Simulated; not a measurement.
# Si on a two-dimensional sheet of InSb of the honeycomb type: a probe moved over the surface at fixed height, part 2 of 2

How does the energy of Si on a two-dimensional sheet of InSb of the honeycomb type (2 atoms of substrate and one adsorbate in a 1 × 1 cell) change over two coordinates at once? A grid of runs gives the map.

DFT PBE+D3(BJ), scalar-relativistic, plane waves, PAW. Earlier steps stand in the parts before.

**10. The run at (6/9, 3/9) of the map's two axes**

input.yaml

```yaml
crystal:
  lattice:
    - [4.6453220799, 0.0, 0.0]
    - [-2.32266104, 4.0229669299, 0.0]
    - [0.0, 0.0, 17.87455784]
  atoms:
    - { symbol: In, position: [0.3333333333, 0.6666666667, 0.2671147383] }
    - { symbol: Sb, position: [0.6666666667, 0.3333333333, 0.2237817593] }
    - { symbol: Si, position: [1.0, 1.0, 0.4237619698], spin: 2.0 }
basis:
  ecutwfc: 420
kpoints:
  mp_grid: { grid: [6, 6, 1] }
hamiltonian:
  xc: pbe
  pseudopotentials: { kind: paw, paw: { folder: soft_1 } }
  dispersion: d3bj
scf:
  occupations: { method: gaussian, width: 0.05 }
output:
  forces: true
  eigenvalues: true
  populations: true
magnetization:
  spin_polarized: true
efield:
  axis: 3
  dipole_correction: true
  ramp_width: 0.04
```

On the command line:

```console
> dft run input.yaml --threads 1 --pin off --max-ram 3072MiB --backend cpu --events-out ev --progress --plain --runs-dir out
```

The log of the run, shortened:

```text
Warning: RAYON_NUM_THREADS=1 ignored (pool sized by the plan → 1); use --threads N
[...]
Pseudopotentials: kind: paw
Pseudopotential: In, paw, valence charge 13, recommended cutoff 420 eV (normal), <dir>
Pseudopotential: Sb, paw, valence charge 15, recommended cutoff 420 eV (normal), <dir>
Pseudopotential: Si, paw, valence charge 4, recommended cutoff 420 eV (normal), <dir>
Functional definition: PBE
[...]
Crystal: 3 atoms, lattice volume = 334.039 Å³
Basis set: ecut = 420 eV, 6533 PW (Γ), exchange–correlation on 64×64×240 points (8 copies of the dense FFT grid, shifted against one another)
Bands: 21, of which v1, the nominal top of the filled ones, is band 16 counted from 1 (15 counted from 0)
Symmetry: 6 space group operations
k-points: 7 of 36 (time reversal used)
[...]
Starting moments: Σ|m| = 2 μB on 1 of 3 sites
[...]
Per-site moments (μB) at R_I (Å): [(0.0018593526141452525, 1.1515287220995993), (-0.025717067501558628, 1.1515287220995993), (0.5908819556364723, 1.5993623364320362)]
Free energy (F): -12714.645420 eV
[...]
E sigma→0 (E₀):  -12714.642859 eV
Entropy (-TS):   -0.005122 eV (-1.707 meV/atom)
Fermi energy:    -1.307315 eV
Dipole field:    D = -0.003203 V/Å  (p = -0.005913 e·Å, saw-weighted, corrected)
Work function:   Φ+ = 4.5044 eV   Φ− = 4.4472 eV
Levels:          The Fermi level and band energies are counted from a zero that moves with the ramp; work functions are not
[...]
--- Forces (eV/Å), atoms counted from 1 ---
  atom   1  In    -0.00000000     0.00000000     0.89416779
  atom   2  Sb     0.00000000     0.00000000    -0.04113343
  atom   3  Si     0.00000000    -0.00000000    -0.85304013
[...]
--- Band table (eV; the first three rows and the last of 14) ---
[... band rows left out ...]
[...]
--- Löwdin populations: 3 sites ---
  site symbol       q [e]    m [muB]
     0     In     13.0387     0.0046
     1     Sb     14.9306    -0.0719
     2     Si      3.9620     0.7864
  spilling = 0.002149 (of n_electrons = 32.000000)
```

It took 33 s on 1 thread of Arm Neoverse V1, shared host; peak memory 0.48 GiB.

From the log: work function 4.50 eV (top face), 4.45 eV (bottom face); dipole along +c -0.006 e·Å per cell.

**11. Energy over the grid**

19 points were computed, 62 more follow by symmetry. Energies in meV, from the lowest computed point:

| position of Si3 along the second surface vector, from above In1 ↓, position of Si3 along the first surface vector, from above In1 → | 0/9 | 1/9 | 2/9 | 3/9 | 4/9 | 5/9 | 6/9 | 7/9 | 8/9 |
| --- | --- | --- | --- | --- | --- | --- | --- | --- | --- |
| 8/9 | 74 | 56 | 53 | 70 | 89 | 70 | 53 | 56 | 74 |
| 7/9 | 103 | 53 | 14 | 16 | 16 | 14 | 53 | 103 | 128 |
| 6/9 | 169 | 70 | 16 | 0 | 16 | 70 | 169 | 236 | 236 |
| 5/9 | 218 | 89 | 16 | 16 | 89 | 218 | 333 | 387 | 333 |
| 4/9 | 218 | 70 | 14 | 70 | 218 | 363 | 471 | 471 | 363 |
| 3/9 | 169 | 53 | 53 | 169 | 333 | 471 | 533 | 471 | 333 |
| 2/9 | 103 | 56 | 103 | 236 | 387 | 471 | 471 | 387 | 236 |
| 1/9 | 74 | 74 | 128 | 236 | 333 | 363 | 333 | 236 | 128 |
| 0/9 | 71 | 74 | 103 | 169 | 218 | 218 | 169 | 103 | 74 |

The dipole moment (e·Å) at each point:

```
position of Si3 along the second surface vector, from above In1 ↓, position of Si3 along the first surface vector, from above In1 →     0/9     1/9     2/9     3/9     4/9    5/9     6/9     7/9     8/9
                                                                                                                                8/9  −0.018  −0.005   0.001   0.002   0.001  0.002   0.001  −0.005  −0.018
                                                                                                                                7/9  −0.008   0.001   0.001  −0.003  −0.003  0.001   0.001  −0.008  −0.013
                                                                                                                                6/9   0.009   0.002  −0.003  −0.005  −0.003  0.002   0.009   0.000   0.000
                                                                                                                                5/9   0.009   0.001  −0.003  −0.003   0.001  0.009   0.008   0.005   0.008
                                                                                                                                4/9   0.009   0.002   0.001   0.002   0.009  0.005   0.002   0.002   0.005
                                                                                                                                3/9   0.009   0.001   0.001   0.009   0.008  0.002  −0.006   0.002   0.008
                                                                                                                                2/9  −0.008  −0.005  −0.008   0.000   0.005  0.002   0.002   0.005   0.000
                                                                                                                                1/9  −0.018  −0.018  −0.013   0.000   0.008  0.005   0.008   0.000  −0.013
                                                                                                                                0/9  −0.029  −0.018  −0.008   0.009   0.009  0.009   0.009  −0.008  −0.018
```

Energy (meV) at eleven even steps along the easiest path on the interpolated surface, from (3/9, 6/9) of the map's two axes: 0, 5, 11, 28, 49, 63, 70, 70, 51, 12, 0.

**12. Results**

What follows sums up all 2 parts.

| quantity | value |
| --- | --- |
| lowest point | a threefold hollow over a second-layer Sb atom, (3/9, 6/9) of the map's two axes |
| highest computed point | (6/9, 3/9) of the map's two axes, 533 meV above the lowest |
| dipole moment (e·Å) | −0.029 at (0/9, 0/9) of the map's two axes to 0.009 at (0/9, 3/9) of the map's two axes; −0.005 at the lowest point |
| time for all points | 23 min on 1 thread, shared host |

**Reading.** The lowest computed point is at a threefold hollow over a second-layer Sb atom, (3/9, 6/9) of the map's two axes. No other kind of well shows on this grid. The highest computed point, a threefold hollow, (6/9, 3/9) of the map's two axes, lies 533 meV above the lowest. On the interpolated surface the easiest way out of the lowest well to its copy in the next cell or period passes a barrier of about 71 meV. The host is rigid and the atom is kept to this plane, so wells and barriers of the map are not those of diffusion. The runs treat Sb without spin-orbit coupling.
